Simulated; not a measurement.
# GdNi (CrB type): the equilibrium volume, part 2 of 4

At what volume is GdNi (CrB type) free of pressure?

DFT r²SCAN, scalar-relativistic, plane waves, PAW (the target; the first runs use scalar-relativistic PBE).

### Step 3. First run at r²SCAN

Contents of input.yaml:

```yaml
crystal:
  lattice:
    - [1.9205988193, -5.2323654603, 0.0]
    - [1.9205988193, 5.2323654603, 0.0]
    - [0.0, 0.0, 4.1233162531]
  atoms:
    - { symbol: Gd, position: [0.8609774819, 0.1390225181, 0.25], spin: 7.0 }
    - { symbol: Gd, position: [0.1390225181, 0.8609774819, 0.75], spin: 7.0 }
    - { symbol: Ni, position: [0.5714465253, 0.4285534747, 0.25], spin: 0.8 }
    - { symbol: Ni, position: [0.4285534747, 0.5714465253, 0.75], spin: 0.8 }
basis:
  ecutwfc: 500
  ecutrho_ratio: 4
kpoints:
  mp_grid: { grid: [10, 10, 8] }
hamiltonian:
  xc: r2scan
scf:
  occupations: { method: gaussian, width: 0.05 }
output:
  forces: true
  stress: true
  eigenvalues: true
  populations: true
magnetization:
  spin_polarized: true
relax:
  f_tol: 0.02
  max_steps: 40
  cell: { stress_tol: 0.2, fix: [volume] }
```

On the command line:

```sh
> dft run input.yaml --threads 4 --pin off --max-ram 7168MiB --backend cpu --events-out ev --progress --plain --runs-dir out
```

Log:

```text
Warning: RAYON_NUM_THREADS=4 ignored (pool sized by the plan → 4); use --threads N
Gd: projections on atomic orbitals take those of the free atom [Kr 4d10] 4f7 5s2 5p6 5d1 6s2, of charge +0.00 (hamiltonian.pseudopotentials.projection_atoms); the dataset's partial waves leave at most 2.5e-4 of an orbital's norm unspanned inside its sphere
Engine: dft, aarch64-unknown-linux-gnu
Pseudopotentials: kind: paw
Pseudopotential: Gd, paw, valence charge 18, recommended cutoff 500 eV (meta_gga), Gd.paw
Pseudopotential: Ni, paw, valence charge 18, recommended cutoff 500 eV (meta_gga), Ni.paw
Functional definition: r2SCAN
  parameter k0 = 0.174
  parameter k1 = 0.065
  parameter a1 = 4.9479
  exchange = r2scan_x(k0 = k0, k1 = k1, a1 = a1)
  correlation = r2scan_c
Crystal: 4 atoms, lattice volume = 82.873 Å³
Basis set: ecut = 500 eV, 2103 PW (Γ), exchange–correlation on 180×180×128 points (64 copies of the dense FFT grid, shifted against one another)
Bands: 53, of which v1, the nominal top of the filled ones, is band 36 counted from 1 (35 counted from 0)
Symmetry: 8 space group operations
Space group: Cmcm (ITA 63), of the structure as read, at distance tolerance 4.4e-5 Å
Magnetic group: BNS 63.457 (UNI 555), of the structure as read, at distance tolerance 4.4e-5 Å
k-points: 155 of 800
Non-local potential: Gd, projectors of the file, l = 0: 3, l = 1: 2, l = 2: 2, l = 3: 3
Non-local potential: Ni, projectors of the file, l = 0: 3, l = 1: 2, l = 2: 3, l = 3: 1
PAW form: soft (Blöchl's): semilocal exchange-correlation on the pseudo side does not see the compensation charge
PAW frozen core: Gd, regenerated for the run's functional (the file was generated under x = pbe(κ = 0.804, μ = 0.2195149727645171), c = pbe(β = 0.06672455060314922))
PAW frozen core: Ni, regenerated for the run's functional (the file was generated under x = pbe(κ = 0.804, μ = 0.2195149727645171), c = pbe(β = 0.06672455060314922))
PAW one-centre angular grid: Gd, 2702 points (default); XC on 224 Gauss nodes
PAW one-centre angular grid: Ni, 590 points (default); XC on 160 Gauss nodes
Initial density: superposition of atomic densities (chi_scale 0.1, normalization cell)
Starting moments: Σ|m| = 15.6 μB on 4 of 4 sites
Initial wavefunctions: pseudopotential atomic-orbital guess
Functional: x = r2scan, c = r2scan; τ floored in thin density (d = 2e-4 eV/Å³)
SCF iter   1: F=—  HF=-30379.344084 eV  |F-HF|=—  |Δ(HF+E_count)|=         —  Δρ=5.68e-2 (↑1.44e-2 ↓5.68e-2)  dr2=4.41e0  dr2_τ=4.30e-2  dr2_m=6.99e-1  M=15.103 μB ∫|m|=15.108 μB  β_m=1.00  ethr=3.10e-3  ⟨swp⟩=5.7  Hψ=58800  notcnv=0  defer=11
Mixer restart at iter 1: flushing history
preconditioner: auto → Kerker (q_TF=auto, 2.665 Å⁻¹)  [metal: Δε(μ)=0.002 eV  Ē_g=10.038 eV  σ=0.050 eV  W_gap=0.02  n_scr=26 (ndim 8)  ℏωp=29.4 eV  f_vac=0.000  D(μ)=3.33/eV (n_scr^D=26)]
spin=Collinear: Kerker preconditioning applied to the charge; magnetization (m = ρ↑ − ρ↓) channel mixes plain (no charge-response kernel on spin).
SCF iter   2: F=—  HF=-30381.517392 eV  |F-HF|=—  |Δ(HF+E_count)|=    2.17e0  Δρ=3.19e-2 (↑1.68e-2 ↓3.19e-2)  dr2=3.64e0  dr2_τ=5.63e-3  dr2_m=5.97e-2  M=14.892 μB ∫|m|=14.933 μB  β_m=1.00  ethr=3.10e-3  ⟨swp⟩=2.9  Hψ=31285  notcnv=0  defer=1331  κ⁻¹=1.0e0(r=1)
SCF iter   3: F=—  HF=-30383.701645 eV  |F-HF|=—  |Δ(HF+E_count)|=    2.18e0  Δρ=1.88e-2 (↑1.48e-2 ↓1.88e-2)  dr2=2.22e0  dr2_τ=3.62e-3  dr2_m=2.09e-2  M=14.719 μB ∫|m|=14.791 μB  β_m=1.00  ethr=3.10e-3  ⟨swp⟩=3.5  Hψ=33711  notcnv=0  defer=1330  κ⁻¹=1.9e-1(r=2)
SCF iter   4: F=—  HF=-30382.363604 eV  |F-HF|=—  |Δ(HF+E_count)|=    1.34e0  Δρ=1.85e-2 (↑1.24e-2 ↓1.85e-2)  dr2=2.63e-1  dr2_τ=2.99e-3  dr2_m=3.11e-2  M=14.740 μB ∫|m|=14.797 μB  β_m=1.00  ethr=3.08e-3  ⟨swp⟩=3.2  Hψ=35135  notcnv=0  defer=1361  κ⁻¹=9.2e-3(r=3)
SCF iter   5: F=—  HF=-30384.015276 eV  |F-HF|=—  |Δ(HF+E_count)|=         —  Δρ=1.37e-2 (↑1.37e-2 ↓1.01e-2)  dr2=1.04e-1  dr2_τ=1.05e-3  dr2_m=9.38e-2  M=14.850 μB ∫|m|=15.023 μB  β_m=1.00  ethr=3.65e-4  ⟨swp⟩=3.1  Hψ=37520  notcnv=0  defer=1359
Mixer restart at iter 5: flushing history
SCF iter   6: F=—  HF=-30384.003486 eV  |F-HF|=—  |Δ(HF+E_count)|=   1.18e-2  Δρ=8.92e-3 (↑8.92e-3 ↓4.50e-3)  dr2=7.63e-2  dr2_τ=6.02e-4  dr2_m=5.50e-3  M=14.872 μB ∫|m|=15.154 μB  β_m=1.00  ethr=1.45e-4  ⟨swp⟩=2.0  Hψ=32861  notcnv=0  defer=1346  κ⁻¹=1.0e0(r=1)
SCF iter   7: F=—  HF=-30384.105462 eV  |F-HF|=—  |Δ(HF+E_count)|=   1.02e-1  Δρ=6.74e-3 (↑6.74e-3 ↓3.40e-3)  dr2=4.52e-2  dr2_τ=3.42e-4  dr2_m=2.87e-3  M=14.886 μB ∫|m|=15.253 μB  β_m=1.00  ethr=1.06e-4  ⟨swp⟩=2.0  Hψ=22001  notcnv=0  defer=1346  κ⁻¹=5.1e-2(r=2)
SCF iter   8: F=—  HF=-30384.275872 eV  |F-HF|=—  |Δ(HF+E_count)|=   1.70e-1  Δρ=4.06e-3 (↑4.06e-3 ↓2.05e-3)  dr2=2.90e-2  dr2_τ=6.40e-5  dr2_m=1.01e-3  M=14.905 μB ∫|m|=15.511 μB  β_m=1.00  ethr=6.28e-5  ⟨swp⟩=2.4  Hψ=31677  notcnv=0  defer=1346  κ⁻¹=6.3e-3(r=3)
SCF iter   9: F=—  HF=-30384.266694 eV  |F-HF|=—  |Δ(HF+E_count)|=   9.18e-3  Δρ=4.90e-3 (↑4.90e-3 ↓2.45e-3)  dr2=3.91e-2  dr2_τ=9.13e-5  dr2_m=1.45e-3  M=14.907 μB ∫|m|=15.491 μB  β_m=1.00  ethr=4.03e-5  ⟨swp⟩=1.0  Hψ=17654  notcnv=0  defer=1346  κ⁻¹=1.6e-3(r=4)
SCF iter  10: F=—  HF=-30384.296560 eV  |F-HF|=—  |Δ(HF+E_count)|=   2.99e-2  Δρ=1.07e-3 (↑1.07e-3 ↓4.27e-4)  dr2=1.78e-3  dr2_τ=9.06e-6  dr2_m=1.43e-4  M=14.890 μB ∫|m|=15.572 μB  β_m=1.00  ethr=4.03e-5  ⟨swp⟩=2.0  Hψ=25067  notcnv=0  defer=1351  κ⁻¹=5.0e-5(r=5)
SCF iter  11: F=—  HF=-30384.301713 eV  |F-HF|=—  |Δ(HF+E_count)|=   5.15e-3  Δρ=1.03e-3 (↑8.36e-4 ↓1.03e-3)  dr2=2.10e-3  dr2_τ=3.31e-6  dr2_m=7.98e-6  M=14.884 μB ∫|m|=15.618 μB  β_m=1.00  ethr=2.47e-6  ⟨swp⟩=2.1  Hψ=31002  notcnv=0  defer=1323  κ⁻¹=2.7e-5(r=6)
SCF iter  12: F=—  HF=-30384.301893 eV  |F-HF|=—  |Δ(HF+E_count)|=   1.81e-4  Δρ=7.06e-4 (↑5.96e-4 ↓7.06e-4)  dr2=1.07e-3  dr2_τ=1.59e-6  dr2_m=2.82e-6  M=14.886 μB ∫|m|=15.629 μB  β_m=1.00  ethr=2.47e-6  ⟨swp⟩=1.0  Hψ=17235  notcnv=0  defer=1321  κ⁻¹=2.1e-5(r=7)
SCF iter  13: F=—  HF=-30384.302145 eV  |F-HF|=—  |Δ(HF+E_count)|=   2.52e-4  Δρ=1.49e-4 (↑1.49e-4 ↓1.18e-4)  dr2=4.26e-5  dr2_τ=8.94e-8  dr2_m=4.89e-7  M=14.889 μB ∫|m|=15.657 μB  β_m=1.00  ethr=1.49e-6  ⟨swp⟩=2.0  Hψ=23023  notcnv=0  defer=1321  κ⁻¹=5.2e-6(r=8)
SCF iter  14: F=—  HF=-30384.302159 eV  |F-HF|=—  |Δ(HF+E_count)|=   1.38e-5  Δρ=2.91e-4 (↑2.43e-4 ↓2.91e-4)  dr2=1.57e-4  dr2_τ=1.48e-7  dr2_m=5.39e-7  M=14.890 μB ∫|m|=15.664 μB  β_m=1.00  ethr=5.92e-8  ⟨swp⟩=2.0  Hψ=27597  notcnv=0  defer=1322  κ⁻¹=1.9e-5(r=8)
SCF iter  15: F=—  HF=-30384.302165 eV  |F-HF|=—  |Δ(HF+E_count)|=   5.54e-6  Δρ=1.94e-4 (↑1.94e-4 ↓1.92e-4)  dr2=9.26e-5  dr2_τ=1.29e-7  dr2_m=5.76e-8  M=14.889 μB ∫|m|=15.663 μB  β_m=1.00  ethr=5.92e-8  ⟨swp⟩=2.0  Hψ=25039  notcnv=0  defer=1322  κ⁻¹=7.6e-6(r=8)
SCF iter  16: F=—  HF=-30384.302157 eV  |F-HF|=—  |Δ(HF+E_count)|=   8.02e-6  Δρ=2.47e-5 (↑1.66e-5 ↓2.47e-5)  dr2=6.13e-7  dr2_τ=8.73e-9  dr2_m=1.18e-7  M=14.889 μB ∫|m|=15.661 μB  β_m=1.00  ethr=5.92e-8  ⟨swp⟩=2.0  Hψ=21232  notcnv=0  defer=1322  κ⁻¹=5.3e-6(r=8)
SCF iter  17: F=—  HF=-30384.302160 eV  |F-HF|=—  |Δ(HF+E_count)|=   3.17e-6  Δρ=7.27e-5 (↑7.27e-5 ↓4.79e-5)  dr2=7.87e-6  dr2_τ=1.15e-8  dr2_m=1.23e-7  M=14.889 μB ∫|m|=15.659 μB  β_m=1.00  ethr=8.52e-10  ⟨swp⟩=2.4  Hψ=28116  notcnv=0  defer=1322  κ⁻¹=6.5e-7(r=8)
SCF iter  18: F=—  HF=-30384.302166 eV  |F-HF|=—  |Δ(HF+E_count)|=   6.36e-6  Δρ=3.73e-5 (↑3.73e-5 ↓1.03e-5)  dr2=1.71e-6  dr2_τ=3.63e-9  dr2_m=1.45e-7  M=14.889 μB ∫|m|=15.659 μB  β_m=1.00  ethr=8.52e-10  ⟨swp⟩=2.3  Hψ=27820  notcnv=0  defer=1322  κ⁻¹=2.1e-6(r=8)
SCF iter  19: F=—  HF=-30384.302166 eV  |F-HF|=—  |Δ(HF+E_count)|=   1.33e-7  Δρ=1.49e-5 (↑1.49e-5 ↓3.66e-6)  dr2=1.61e-7  dr2_τ=6.14e-10  dr2_m=5.31e-8  M=14.889 μB ∫|m|=15.659 μB  β_m=1.00  ethr=8.52e-10  ⟨swp⟩=2.0  Hψ=20374  notcnv=0  defer=1322  κ⁻¹=1.5e-6(r=8)
SCF iter  20: F=—  HF=-30384.302166 eV  |F-HF|=—  |Δ(HF+E_count)|=   3.03e-7  Δρ=3.29e-6 (↑1.87e-6 ↓3.29e-6)  dr2=1.59e-8  dr2_τ=1.42e-10  dr2_m=1.29e-9  M=14.889 μB ∫|m|=15.658 μB  β_m=1.00  ethr=2.24e-10  ⟨swp⟩=2.0  Hψ=27343  notcnv=0  defer=1322  κ⁻¹=3.9e-7(r=8)
SCF iter  21: F=—  HF=-30384.302167 eV  |F-HF|=—  |Δ(HF+E_count)|=   2.70e-7  Δρ=2.82e-6 (↑2.82e-6 ↓1.29e-6)  dr2=8.57e-9  dr2_τ=5.01e-11  dr2_m=1.00e-9  M=14.889 μB ∫|m|=15.658 μB  β_m=1.00  ethr=2.21e-11  ⟨swp⟩=2.0  Hψ=27603  notcnv=0  defer=1322  κ⁻¹=4.1e-6(r=8)
SCF iter  22: F=—  HF=-30384.302167 eV  |F-HF|=—  |Δ(HF+E_count)|=   1.56e-7  Δρ=1.18e-6 (↑1.01e-6 ↓1.18e-6)  dr2=7.55e-10  dr2_τ=1.22e-11  dr2_m=6.93e-10  M=14.889 μB ∫|m|=15.658 μB  β_m=1.00  ethr=1.19e-11  ⟨swp⟩=2.0  Hψ=27622  notcnv=0  defer=1322  κ⁻¹=2.5e-6(r=8)
SCF iter  23: F=-30384.302167 eV  HF=-30384.302167 eV  |F-HF|=1.05e-8  |Δ(HF+E_count)|=   1.81e-8  Δρ=2.54e-6 (↑2.54e-6 ↓2.28e-6)  dr2=1.59e-8  dr2_τ=2.18e-11  dr2_m=2.19e-11  M=14.889 μB ∫|m|=15.658 μB  ethr=1.05e-12  ⟨swp⟩=9.9  Hψ=68099  notcnv=0
SCF 1 converged in 23 iterations: F = -30384.302167 eV  dr2 = 1.59e-8
relax step   1: F+E_penalty+E_count = -30384.30216668 eV  Δ(F+E_penalty+E_count) = +0.000e0 eV  max|allowed force component| = 1.577e-1 eV/Å  Δτ_max = 0.0000 Å  P = -1.517 GPa  Ω = 82.873 Å³  fix = [volume]  reactions: volume -1.517 GPa  (23 SCF iters, dr2 threshold 1.00e-7 eV, accepted)
[... 23 lines left out ...]
relax step   2: F+E_penalty+E_count = -30384.30854091 eV  Δ(F+E_penalty+E_count) = -6.374e-3 eV  max|allowed force component| = 9.939e-2 eV/Å  Δτ_max = 0.0231 Å  P = -1.460 GPa  Ω = 82.873 Å³  energy of the carried Pulay correction = +1.799e-17 eV  fix = [volume]  reactions: volume -1.460 GPa  (14 SCF iters, dr2 threshold 4.00e-7 eV, accepted)
[... 20 lines left out ...]
relax step   3: F+E_penalty+E_count = -30384.30066903 eV  Δ(F+E_penalty+E_count) = +7.872e-3 eV  max|allowed force component| = 2.604e-1 eV/Å  Δτ_max = 0.0441 Å  P = -0.739 GPa  Ω = 82.873 Å³  fix = [volume]  (15 SCF iters, dr2 threshold 4.00e-7 eV, rejected (line search))
[... 26 lines left out ...]
relax step   4: F+E_penalty+E_count = -30384.31069398 eV  Δ(F+E_penalty+E_count) = -2.153e-3 eV  max|allowed force component| = 1.773e-2 eV/Å  Δτ_max = 0.0114 Å  P = -1.264 GPa  Ω = 82.873 Å³  fix = [volume]  reactions: volume -1.264 GPa  (20 SCF iters, accepted)
[... 15 lines left out ...]
relax step   5: F+E_penalty+E_count = -30384.31071241 eV  Δ(F+E_penalty+E_count) = -1.843e-5 eV  max|allowed force component| = 1.768e-2 eV/Å  Δτ_max = 0.0000 Å  P = -1.264 GPa  Ω = 82.873 Å³  fix = [volume]  reactions: volume -1.264 GPa  stress off target by 1.28e-1 GPa on what of the cell is left free  SCF on the basis re-selected at this cell (its energy is not comparable with the rows above)  (9 SCF iters)
basis re-selected at this cell: Δ(F+E_penalty+E_count) = -1.843e-5 eV, ΔP = +0.000 GPa vs the last step (what re-selecting the basis moved, of the pressure what is left beyond the Pulay correction that the steps carried, after the strain that the cell walked since its last selection, with what the two solves' SCF thresholds leave and, on support functions, any second-order correction that the steps lacked; it is no measure of the basis error at this ecutwfc). This SCF's stress stands 1.28e-1 GPa from its target on what of the cell is left free (relax.cell.stress_tol is 2.00e-1 GPa) and its largest allowed force component is 1.77e-2 eV/Å (relax.f_tol is 2.00e-2 eV/Å): within both
SCF converged after 9 iterations
Stability not checked: this state was not tested for a lower state beside it, because the mixer in use, unlike msr1, does not test its closes by its own steps (another_mixer; see scf.mixing.algorithm and scf.lower_state_search)
Magnetization: 14.9106 μB (43.4553 up, 28.5447 down)
Absolute magnetization: 15.6721 μB (∫|ρ↑−ρ↓|, with the PAW one-centre terms)
Spin contamination: 0.1543 ħ² per cell (⟨S²⟩ above its minimum at these occupations)
Per-site moments (μB) at R_I (Å): [(7.166185146709162, 1.1886150062025123), (7.166185146709162, 1.1886150062025123), (-0.1718348110775963, 1.0429822225016008), (-0.17183481107759552, 1.0429822225016008)]
Free energy (F): -30384.310712 eV
Harris-Foulkes:  -30384.310712 eV  (|F-HF|=5.17e-10)
Internal energy: -30384.306884 eV  (E = F + TS)
E sigma→0 (E₀):  -30384.308798 eV
Entropy (-TS):   -0.003828 eV (-0.957 meV/atom)
Fermi energy:    14.566112 eV
--- Per-component energies (eV) ---
  E_band       = -734.265852
  E_kinetic    = 1377.360263
  E_local      = -12658.182454  (includes V_loc(G=0)·N_el)
  E_nonlocal   = 1853.942201
  E_hartree    = 5384.322596
  E_xc         = -608.815251
  E_vxc        = -800.756217  (∫ρ·V_xc dr)
  E_paw        = -16230.596724  (= ΣΔE_a)
  E_vpaw       = -1323.811874  (= ΣTr[D̂ρ^β])
  E_aug_tail   = 0.000462  (compensation charges beyond the density's cutoff)
  E_vtau       = 48.539070  (kinetic-family band-sum trace: ∫τ·v_τ [+ j·A + Jᵃ·Aᵃ] dr)
  E_ewald      = -9502.416491
  E_core_change = 0.078513  (= ΣΔE_core)
  E_smearing   = -0.003828  (= −TS)
  E_closure    = -0.000000  (closes the sum)
  Σ components = -30384.310712   (vs F -30384.310712, Δ=0.00e0)
--- Forces (eV/Å), atoms counted from 1 ---
  atom   1  Gd    -0.00000000     0.00018343     0.00000000
  atom   2  Gd     0.00000000    -0.00018343    -0.00000000
  atom   3  Ni     0.00000000     0.01767669    -0.00000000
  atom   4  Ni    -0.00000000    -0.01767669     0.00000000
  max |Σ_I F_I| component: 3.47e-18 eV/Å
--- Stress (GPa, compression-positive) ---
       -1.155390      -0.000000      -0.000000
       -0.000000      -1.392226      -0.000000
       -0.000000      -0.000000      -1.243628
  P = ⅓ Tr σ = -1.2637 GPa (-12.637 kbar)
--- Band table (eV; the first three rows and the last of 310) ---
  k-point 0 ↑: bands = ["-91.8225", "-91.8128", "-50.7828", "-50.7552", "-50.7548", "-50.7447", "-50.7286", "-50.7155", "-32.2053", "-32.1446", "-9.2342", "-9.0467", "-8.8633", "-8.7790", "-8.7720", "-8.7463", "7.6863", "9.3186", "9.3340", "9.3463", "9.3469", "9.3507", "9.3583", "9.3743", "9.3771", "9.3874", "9.4014", "9.4064", "9.4093", "9.4152", "9.4253", "11.0056", "11.4753", "11.8569", "12.0831", "12.2261", "12.7353", "13.1515", "13.1686", "13.2410", "13.3346", "13.6060", "15.2611", "15.4059", "15.5234", "16.4305", "16.5225", "16.8800", "17.7801", "18.1993", "18.7907", "19.3629", "19.8687"]
[... 3 lines left out ...]
--- Relaxed structure (4 steps of the walk, 3 accepted, 1 SCFs on fresh bases) ---
  F+E_penalty+E_count = -30384.31071241 eV   max|allowed force component| = 1.768e-2 eV/Å   (the final SCF, on the basis selected at the relaxed cell)
  cell:  # Å, volume = 82.8727 Å³
    - [1.8954483361114913, -5.243688744871985, 2.2540034951910644e-19]
    - [1.8954483361114913, 5.243688744871985, 2.254003495191026e-19]
    - [4.839099739555611e-19, -1.5026942467873013e-33, 4.169005972117252]
  atoms:
    - { symbol: Gd, position: [0.8612811969226823, 0.1387188030773177, 0.24999999999999997] }
    - { symbol: Gd, position: [0.1387188030773177, 0.8612811969226823, 0.75] }
    - { symbol: Ni, position: [0.5682266055716043, 0.4317733944283957, 0.24999999999999997] }
    - { symbol: Ni, position: [0.43177339442839563, 0.5682266055716043, 0.75] }
--- Löwdin populations: 4 sites ---
  site symbol       q [e]    m [muB]
     0     Gd     18.0097     7.6015
     1     Gd     18.0097     7.6015
     2     Ni     17.7996    -0.1944
     3     Ni     17.7996    -0.1944
  spilling = 0.005299 (of n_electrons = 72.000000)
```

It took 6.8 min on 4 threads of Arm Neoverse V2, shared host; peak memory 1.6 GiB.

How the relaxation went:

```
step  energy from step 1 (meV/atom)  largest force component (eV/Å)  pressure (GPa)  volume (Å³/atom)
   1                            0.0                           0.158           -1.52            20.718
   2                           -1.6                           0.099           -1.46            20.718
   3                            0.4                           0.260           -0.74            20.718
   4                           -2.1                           0.018           -1.26            20.718
   5                           -2.1                           0.018           -1.26            20.718
```

Step 1 is the start. Step 3 was tried and not accepted. Step 5 repeats the geometry before it on a plane-wave basis chosen anew for the final cell, which leaves the energy as it was. The run keeps the 8 symmetry operations that it found, so it can't reach a distortion that breaks them.

Read off: volume 20.718 Å³/atom, pressure -1.26 GPa, metallic, spin moments in the atoms' spheres Gd 7.17; Ni -0.17 μB.

(Part 2 of 4 ends here.)
